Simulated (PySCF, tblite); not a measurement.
**C4H15BN2Si2: geometry, infrared bands and NMR shifts**

Aim: predict the infrared bands and NMR shifts of C4H15BN2Si2 (`C=C(C)[C@@H]1[SiH2][SiH2]N1[BH2-][NH3+]`).

Programs: tblite 0.8.0 and PySCF 2.14.0, with density-fitted response routines of our own. Each step states its level of theory. These are calculated values for one molecule in the gas phase, unless marked as measured. Atoms count from 0, in the outputs and in this text.

### 1 The starting structure

24 atoms, charge 0, multiplicity 1; geometry from: force field or distance geometry start.

Bonds of the start (Å): C0–C1 1.35, C1–C2 1.48, C1–C3 1.46, C3–Si4 1.90, Si4–Si5 2.22, Si5–N6 1.77, N6–B7 1.51, B7–N8 1.54, N6–C3 1.43, C0–H9 1.10, C0–H10 1.09, C2–H11 1.14, C2–H12 1.10, C2–H13 1.09, C3–H14 1.10, Si4–H15 1.46, Si4–H16 1.45, Si5–H17 1.46, Si5–H18 1.46, B7–H19 1.20, B7–H20 1.17, N8–H21 1.06, N8–H22 1.04, N8–H23 1.05.

### 2 Relaxing the molecule with GFN2-xTB

What the job is given:

```
{"job": {"kind": "relax", "xc": "GFN2-xTB", "basis": "xTB"}, "charge": 0, "multiplicity": 1}
C     -2.269300     0.060900     1.160200
C     -1.568400     0.104200     0.011400
C     -1.991700     1.132200    -0.964400
C     -0.451700    -0.821400    -0.193200
Si    -0.178700    -1.998600     1.271400
Si     1.671000    -1.924300     0.040000
N      0.880700    -0.343600     0.024000
B      1.433100     0.716600    -0.891100
N      1.913400     1.853600     0.021900
H     -3.108400     0.751300     1.319800
H     -2.044300    -0.657100     1.947100
H     -3.047700     1.477100    -0.709500
H     -2.009700     0.632200    -1.945600
H     -1.338800     2.005800    -0.972900
H     -0.620900    -1.435500    -1.088000
H     -0.114200    -1.334500     2.571900
H     -0.934100    -3.229700     1.195100
H      1.635700    -2.697100    -1.197700
H      2.938900    -1.871200     0.755800
H      2.424900     0.284400    -1.418600
H      0.716700     1.070800    -1.752200
H      1.286200     1.803100     0.878700
H      1.882900     2.794300    -0.428300
H      2.882700     1.646200     0.371700
```

On the command line:

```bash
$ OMP_NUM_THREADS=1 python probes_run.py task.json out
```

The driver reads the jobs from task.json and runs them one after another.

Output:

```text
step      E/eV     max force
  0    -725.43347    2.956
  1    -725.85679    1.647
  2    -726.06907    1.165
  3    -726.21687    0.854
  4    -726.42880    1.077
  5    -726.51366    0.641
  6    -726.56657    0.623
  7    -726.62263    0.567
  8    -726.67864    0.696
  9    -726.72334    0.571
 10    -726.75810    0.423
 11    -726.78497    0.443
 12    -726.80641    0.340
 13    -726.82358    0.285
 14    -726.83787    0.251
 15    -726.85037    0.274
 16    -726.86119    0.249
 17    -726.86992    0.202
 18    -726.87745    0.219
 19    -726.88499    0.217
 20    -726.89260    0.191
 21    -726.89981    0.210
 22    -726.90703    0.189
 23    -726.91502    0.210
 24    -726.92375    0.230
 25    -726.93137    0.166
 26    -726.93681    0.173
 27    -726.94173    0.188
 28    -726.94832    0.223
 29    -726.95634    0.245
 30    -726.96366    0.155
 31    -726.96922    0.141
 32    -726.97427    0.212
 33    -726.98076    0.233
 34    -726.98927    0.209
 35    -726.99747    0.171
 36    -727.00355    0.150
 37    -727.00884    0.233
 38    -727.01587    0.264
 39    -727.02552    0.233
 40    -727.03520    0.218
 41    -727.04159    0.150
 42    -727.04532    0.103
 43    -727.04850    0.132
 44    -727.05247    0.147
 45    -727.05681    0.174
 46    -727.06055    0.167
 47    -727.06502    0.167
 48    -727.07092    0.193
 49    -727.07718    0.190
 50    -727.08341    0.166
 51    -727.08833    0.133
 52    -727.09276    0.151
 53    -727.09718    0.165
 54    -727.10155    0.124
 55    -727.10634    0.147
 56    -727.11153    0.208
 57    -727.11795    0.241
 58    -727.12561    0.200
 59    -727.13491    0.180
 60    -727.14324    0.203
 61    -727.15512    0.285
 62    -727.16879    0.326
 63    -727.18382    0.311
 64    -727.19643    0.547
 65    -727.21291    0.418
 66    -727.23055    0.332
 67    -727.24838    0.327
 68    -727.26469    0.222
 69    -727.27460    0.243
 70    -727.28298    0.256
 71    -727.29107    0.323
 72    -727.30091    0.225
 73    -727.31070    0.167
 74    -727.31408    0.128
 75    -727.31828    0.130
 76    -727.32374    0.154
 77    -727.32790    0.155
 78    -727.33247    0.182
 79    -727.33756    0.227
 80    -727.34486    0.295
 81    -727.35452    0.277
 82    -727.36616    0.282
 83    -727.37810    0.259
 84    -727.38872    0.186
 85    -727.39371    0.498
 86    -727.40192    0.212
 87    -727.40708    0.148
 88    -727.41435    0.125
 89    -727.41785    0.115
 90    -727.42423    0.145
 91    -727.43062    0.144
 92    -727.43718    0.178
 93    -727.44254    0.228
 94    -727.44678    0.154
 95    -727.45177    0.151
 96    -727.45611    0.164
 97    -727.46066    0.157
 98    -727.46523    0.133
 99    -727.47149    0.122
100    -727.47581    0.138
101    -727.48139    0.144
102    -727.48577    0.136
103    -727.48980    0.124
104    -727.49357    0.123
105    -727.49765    0.134
106    -727.50270    0.165
107    -727.50699    0.148
108    -727.51139    0.136
109    -727.51551    0.125
110    -727.51882    0.120
111    -727.52061    0.080
112    -727.52175    0.067
113    -727.52267    0.064
114    -727.52380    0.078
115    -727.52483    0.073
116    -727.52590    0.071
117    -727.52710    0.093
118    -727.52858    0.109
119    -727.53010    0.095
120    -727.53135    0.064
121    -727.53231    0.077
122    -727.53322    0.072
123    -727.53439    0.106
124    -727.53593    0.094
125    -727.53836    0.102
126    -727.53988    0.087
127    -727.54131    0.090
128    -727.54237    0.070
129    -727.54334    0.065
130    -727.54432    0.099
131    -727.54539    0.093
132    -727.54646    0.067
133    -727.54731    0.077
134    -727.54821    0.081
135    -727.54911    0.086
136    -727.54998    0.073
137    -727.55082    0.068
138    -727.55152    0.059
139    -727.55218    0.051
140    -727.55283    0.045
141    -727.55336    0.058
142    -727.55366    0.066
143    -727.55418    0.041
144    -727.55463    0.037
145    -727.55509    0.034
146    -727.55545    0.031
147    -727.55573    0.030
148    -727.55590    0.035
149    -727.55609    0.030
150    -727.55625    0.025
151    -727.55640    0.024
152    -727.55652    0.028
153    -727.55663    0.031
154    -727.55674    0.027
155    -727.55685    0.023
156    -727.55694    0.023
157    -727.55703    0.020
158    -727.55711    0.020
159    -727.55721    0.021
160    -727.55730    0.021
161    -727.55738    0.024
162    -727.55745    0.022
163    -727.55749    0.014
164    -727.55753    0.012
165    -727.55756    0.011
166    -727.55760    0.012
167    -727.55764    0.013
168    -727.55768    0.016
169    -727.55772    0.015
170    -727.55776    0.014
171    -727.55779    0.012
172    -727.55784    0.015
173    -727.55787    0.013
174    -727.55790    0.008
```

The steps of the relaxation: (not every step is listed)

```tsv
step	energy from step 0 (eV)	largest force (eV/Å)
0	0.0000	2.9564
1	-0.4233	1.6470
2	-0.6356	1.1652
3	-0.7834	0.8544
4	-0.9953	1.0766
5	-1.0802	0.6409
6	-1.1331	0.6226
7	-1.1892	0.5671
8	-1.2452	0.6960
24	-1.4903	0.2301
40	-1.6017	0.2176
56	-1.6781	0.2082
72	-1.8674	0.2245
88	-1.9809	0.1253
104	-2.0601	0.1228
120	-2.0979	0.0639
136	-2.1165	0.0730
152	-2.1230	0.0284
168	-2.1242	0.0161
169	-2.1242	0.0150
170	-2.1243	0.0142
171	-2.1243	0.0122
172	-2.1244	0.0154
173	-2.1244	0.0130
174	-2.1244	0.0082
```

Close pairs (by a distance rule), those that changed most:

```tsv
bond	before (Å)	after (Å)	change (Å)
B7–N8	1.535	1.698	+0.162
Si4–Si5	2.223	2.312	+0.089
C2–H11	1.140	1.088	-0.052
Si5–N6	1.767	1.716	-0.051
C3–Si4	1.899	1.949	+0.050
N8–H21	1.063	1.025	-0.038
N8–H23	1.051	1.013	-0.038
C3–N6	1.432	1.469	+0.037
```

The end geometry stands in the next job.

### 3 Infrared spectrum with GFN2-xTB

What the job is given:

```
{"job": {"kind": "ir", "xc": "GFN2-xTB", "basis": "xTB"}, "charge": 0, "multiplicity": 1}
C     -0.927568     0.868900     1.345891
C     -1.257971     0.320026     0.176800
C     -2.523189     0.693628    -0.533678
C     -0.435059    -0.728808    -0.482875
Si    -0.610789    -2.455867     0.403740
Si     1.619159    -1.876437     0.601520
N      1.016383    -0.566182    -0.328251
B      1.725950     0.523062    -1.048623
N      1.540969     1.912361    -0.090633
H     -1.552354     1.601131     1.832348
H     -0.050915     0.547949     1.885262
H     -3.119545     1.387950     0.054934
H     -3.111990    -0.202868    -0.725249
H     -2.296309     1.150892    -1.497054
H     -0.689738    -0.760159    -1.548193
H     -1.613206    -2.387908     1.478559
H     -1.122623    -3.469703    -0.530774
H      2.658784    -2.708090    -0.024958
H      2.164785    -1.468162     1.919794
H      2.901457     0.342835    -1.109666
H      1.209401     0.820730    -2.083777
H      0.567450     1.875349     0.226559
H      1.734722     2.752355    -0.622065
H      2.160463     1.846780     0.707949
```

Output:

```text
mode    cm-1     km/mol
  1      46.5      5.26
  2      74.4     11.59
  3      77.0      1.37
  4     150.5      0.12
  5     157.0      9.87
  6     180.4      8.88
  7     196.1      0.43
  8     231.1     12.79
  9     246.7      5.45
 10     300.2     11.91
 11     319.7      5.88
 12     358.0      2.33
 13     392.8      0.13
 14     410.3      2.93
 15     445.9      7.34
 16     475.0     12.85
 17     499.9      2.17
 18     516.9     39.09
 19     526.9     35.41
 20     542.3    173.22
 21     570.1    326.54
 22     622.7     31.75
 23     661.2     34.57
 24     673.3    175.65
 25     691.6    174.72
 26     758.3     25.72
 27     785.1     19.47
 28     813.2    245.30
 29     844.8    179.57
 30     867.4     46.49
 31     884.2     24.43
 32     913.6     40.13
 33     967.0     40.40
 34     984.8     28.42
 35    1014.8      6.02
 36    1034.1      2.38
 37    1079.8    153.49
 38    1082.0    182.59
 39    1122.7     66.75
 40    1161.2     68.63
 41    1181.0    268.69
 42    1231.0    182.29
 43    1244.3     26.67
 44    1322.1     42.00
 45    1393.5      4.42
 46    1414.5      5.09
 47    1467.7     36.98
 48    1480.4      4.03
 49    1489.3      3.31
 50    1502.9     59.95
 51    1683.9     52.10
 52    2028.2    378.69
 53    2144.4    158.11
 54    2163.1    742.24
 55    2175.5    230.35
 56    2406.9    239.79
 57    2446.3    258.67
 58    2884.1     63.33
 59    2996.1     26.34
 60    3014.1     26.39
 61    3025.4     37.01
 62    3082.8     29.66
 63    3105.9     71.81
 64    3213.6    248.43
 65    3436.9      8.79
 66    3459.4      5.11
```

The strongest bands and the atoms that carry them (share of the mass-weighted mode):

```tsv
cm⁻¹	km/mol	atoms
570	326.5	H15 34 %, H16 17 %, H18 13 %, H17 10 %
813	245.3	H16 43 %, H15 42 %
1181	268.7	H21 37 %, H23 25 %, H22 23 %, N8 12 %
2028	378.7	H18 93 %
2163	742.2	H15 46 %, H16 38 %, H17 12 %
2407	239.8	H20 92 %
2446	258.7	H19 92 %
3214	248.4	H21 93 %
```

### 4 NMR shieldings: PBE0/pcSseg-1

Same as in step 3 but for these lines:

```diff
@@ -1,2 +1,2 @@
-{"job": {"kind": "ir", "xc": "GFN2-xTB", "basis": "xTB"}, "charge": 0, "multiplicity": 1}
+{"job": {"kind": "nmr", "xc": "PBE0", "basis": "pcSseg-1"}, "charge": 0, "multiplicity": 1}
 C     -0.927568     0.868900     1.345891
```

Method: GIAO PBE0/pcSseg-1 NMR shielding, non-relativistic, gas phase.

Output:

```text
coarse grid: 20104 points
cycle   1  E = -873.9983254518  dE =  9.425e-01  |g| = 5.836e-01  |ddm| = 4.377e+00
cycle   2  E = -873.9063475715  dE =  9.198e-02  |g| = 8.554e-01  |ddm| = 1.937e+00
cycle   3  E = -874.0870599501  dE = -1.807e-01  |g| = 1.574e-01  |ddm| = 1.412e+00
cycle   4  E = -874.0921640614  dE = -5.104e-03  |g| = 3.757e-02  |ddm| = 1.751e-01
cycle   5  E = -874.0924771650  dE = -3.131e-04  |g| = 1.362e-02  |ddm| = 5.208e-02
cycle   6  E = -874.0925237133  dE = -4.655e-05  |g| = 4.887e-03  |ddm| = 2.142e-02
cycle   7  E = -874.0925293259  dE = -5.613e-06  |g| = 1.510e-03  |ddm| = 6.236e-03
final grid: 182456 points
cycle   8  E = -874.1379731157  dE = -6.642e-05  |g| = 1.008e-02  |ddm| = 4.773e-02
cycle   9  E = -874.1379487048  dE =  2.441e-05  |g| = 1.410e-02  |ddm| = 2.839e-02
cycle  10  E = -874.1379986217  dE = -4.992e-05  |g| = 2.082e-03  |ddm| = 1.793e-02
cycle  11  E = -874.1379996221  dE = -1.000e-06  |g| = 3.921e-04  |ddm| = 2.272e-03
cycle  12  E = -874.1379996565  dE = -3.435e-08  |g| = 1.209e-04  |ddm| = 4.945e-04
cycle  13  E = -874.1379996597  dE = -3.231e-09  |g| = 4.140e-05  |ddm| = 1.587e-04
cycle  14  E = -874.1379996601  dE = -3.795e-10  |g| = 1.412e-05  |ddm| = 5.969e-05
converged SCF energy = -874.1379996601

GIAO shielding tensors (ppm)
atom      isotropic    diamagn.    paramagn.     s11        s22        s33       span
  0 C       77.084     257.170    -180.086    -24.884     95.606    160.531    185.415
  1 C        8.149     265.052    -256.903   -123.599     -9.920    157.965    281.563
  2 C      160.351     246.221     -85.871    140.428    154.399    186.225     45.797
  3 C      120.251     247.567    -127.317     97.791    110.890    152.071     54.280
  4 Si     393.526     882.404    -488.878    337.662    375.664    467.252    129.591
  5 Si     383.378     881.778    -498.400    329.129    345.578    475.427    146.297
  6 N      202.819     327.125    -124.306    152.622    196.181    259.654    107.032
  7 B      107.574     190.588     -83.014     93.038    106.136    123.549     30.511
  8 N      214.065     319.716    -105.651    198.533    209.681    233.981     35.448
  9 H       26.638      32.673      -6.035     24.175     25.995     29.743      5.568
 10 H       26.176      35.220      -9.044     22.833     26.558     29.138      6.305
 11 H       29.837      29.569       0.268     25.626     28.472     35.413      9.787
 12 H       29.748      29.278       0.469     25.649     28.899     34.696      9.047
 13 H       29.648      30.064      -0.416     25.958     28.297     34.689      8.731
 14 H       27.800      34.115      -6.315     24.527     27.318     31.556      7.029
 15 H       27.609      30.775      -3.166     24.318     26.758     31.752      7.435
 16 H       26.775      30.455      -3.680     23.717     24.865     31.742      8.026
 17 H       26.002      29.737      -3.735     22.773     23.834     31.400      8.626
 18 H       25.552      30.535      -4.983     21.927     23.800     30.928      9.001
 19 H       28.868      31.544      -2.676     25.054     29.346     32.203      7.149
 20 H       28.895      32.042      -3.147     25.342     29.576     31.766      6.425
 21 H       25.450      32.923      -7.473     14.692     21.287     40.372     25.679
 22 H       29.958      29.820       0.138     24.093     25.453     40.329     16.236
 23 H       29.410      31.565      -2.155     24.566     26.639     37.026     12.460
```

Wall time 67 s (1 thread of Arm Neoverse V1, shared host); peak memory 1.2 GiB.

The references, computed at this level on geometries of the same kind, shield at (ppm): 1H TMS 31.72, 13C TMS 186.9, 29Si TMS 349.2, 15N NH3 267.7, 11B BF3·OEt2 100.1. Their shielding less the atom's gives the shift. The references are single molecules in the gas phase, so shifts against H2O, NH3, PH3, H3PO4 or CFCl3 are not on the usual liquid scales and can be off by tens of ppm. Atoms listed in one row are averaged.

```tsv
atoms	environment	σ (ppm)	δ (ppm)	δ scaled to CDCl3
C1	fully substituted alkene carbon	8.1	178.8	172.6
C0	terminal =CH2 carbon	77.1	109.8	105.3
C3	allylic sp3 CH bonded to N and Si	120.3	66.7	63.2
C2	allylic methyl carbon	160.4	26.6	24.0
H18	hydrogen on a silicon bonded to N, Si, in a 4-membered ring	25.55	6.17	–
H17	hydrogen on a silicon bonded to N, Si, in a 4-membered ring	26.00	5.71	–
H10	hydrogen on a terminal =CH2 carbon	26.18	5.54	5.33
H9	hydrogen on a terminal =CH2 carbon	26.64	5.08	4.89
H16	hydrogen on a silicon bonded to C, Si, in a 4-membered ring	26.77	4.94	–
H15	hydrogen on a silicon bonded to C, Si, in a 4-membered ring	27.61	4.11	–
H14	hydrogen on an allylic sp3 CH bonded to N and Si	27.80	3.92	3.80
H21, H22, H23	hydrogen on a donor nitrogen of a Lewis adduct	28.27	3.44	–
H19	hydrogen on a boron bonded to 2 N	28.87	2.85	–
H20	hydrogen on a boron bonded to 2 N	28.89	2.82	–
H11, H12, H13	hydrogen on an allylic methyl carbon	29.74	1.97	1.97
Si5	silicon bonded to N, Si, 2 H, in a 4-membered ring	383.4	-34.2	–
Si4	silicon bonded to C, Si, 2 H, in a 4-membered ring	393.5	-44.4	–
N6	nitrogen bonded to C, B, Si, in a 4-membered ring	202.8	64.9	–
N8	donor nitrogen of a Lewis adduct	214.1	53.7	–
B7	boron bonded to 2 N, 2 H	107.6	-7.5	–
```

The scaled column applies a straight-line fit of computed shieldings to shifts measured in CDCl3 (root-mean-square error 0.16 ppm for H, 1.9 ppm for C).

Charges from the same density, by scheme (e):

```tsv
atoms	Mulliken	IAO	Hirshfeld	ESP fit
C0	-0.14	-0.39	-0.13	-0.86
C1	-0.42	0.05	0.03	0.74
C2	-0.13	-0.42	-0.11	-0.67
C3	-0.12	-0.25	-0.07	-0.45
Si4	0.30	0.40	0.23	0.12
Si5	0.51	0.62	0.27	0.35
N6	-0.79	-0.57	-0.23	-0.22
B7	0.17	-0.13	0.00	0.25
N8	-0.36	-0.45	-0.11	-0.59
```

Mayer bond orders: C0–C1 1.90, C1–C2 1.06, C1–C3 0.98, C3–Si4 0.81, Si4–Si5 0.92, Si5–N6 1.03, N6–B7 0.89, B7–N8 0.56, N6–C3 0.98.

Ring of atoms C3, Si4, Si5, N6: NICS(0) -1.9, NICS(1) -0.7, NICS(1)zz 4.7 ppm (means of both faces).

### 5 What came out

| quantity | value |
| --- | --- |
| strongest single infrared mode (GFN2-xTB) | 2163 cm⁻¹, 742 km/mol |
| zero-point energy (GFN2-xTB) | 115.3 kcal/mol |
| 13C shifts against TMS (PBE0/pcSseg-1) | 178.8, 109.8, 66.7, 26.6 ppm |
| 1H shifts against TMS (PBE0/pcSseg-1, means over atoms taken as alike) | 6.17, 5.71, 5.54, 5.08, 4.94, 4.11, 3.92, 3.44, 2.85, 2.82, 1.97 ppm |
| 29Si shifts against TMS (PBE0/pcSseg-1) | -34.2, -44.4 ppm |
| 15N shifts against NH3 (PBE0/pcSseg-1) | 64.9, 53.7 ppm |
| 11B shifts against BF3·OEt2 (PBE0/pcSseg-1) | -7.5 ppm |

Over 174 steps the energy fell by 2.124 eV; of the close pairs, B7–N8 changed most, 1.535 to 1.698 Å. All 66 modes are real, so the xTB geometry is a minimum. The strongest single mode, at 2163 cm⁻¹, moves mainly H15 and H16. Unscaled tight-binding wavenumbers are off by several per cent, some by more. Its intensities can rank the bands wrongly. At PBE0/pcSseg-1: The largest span, 282 ppm, is at C1, where the paramagnetic term is -257 ppm.
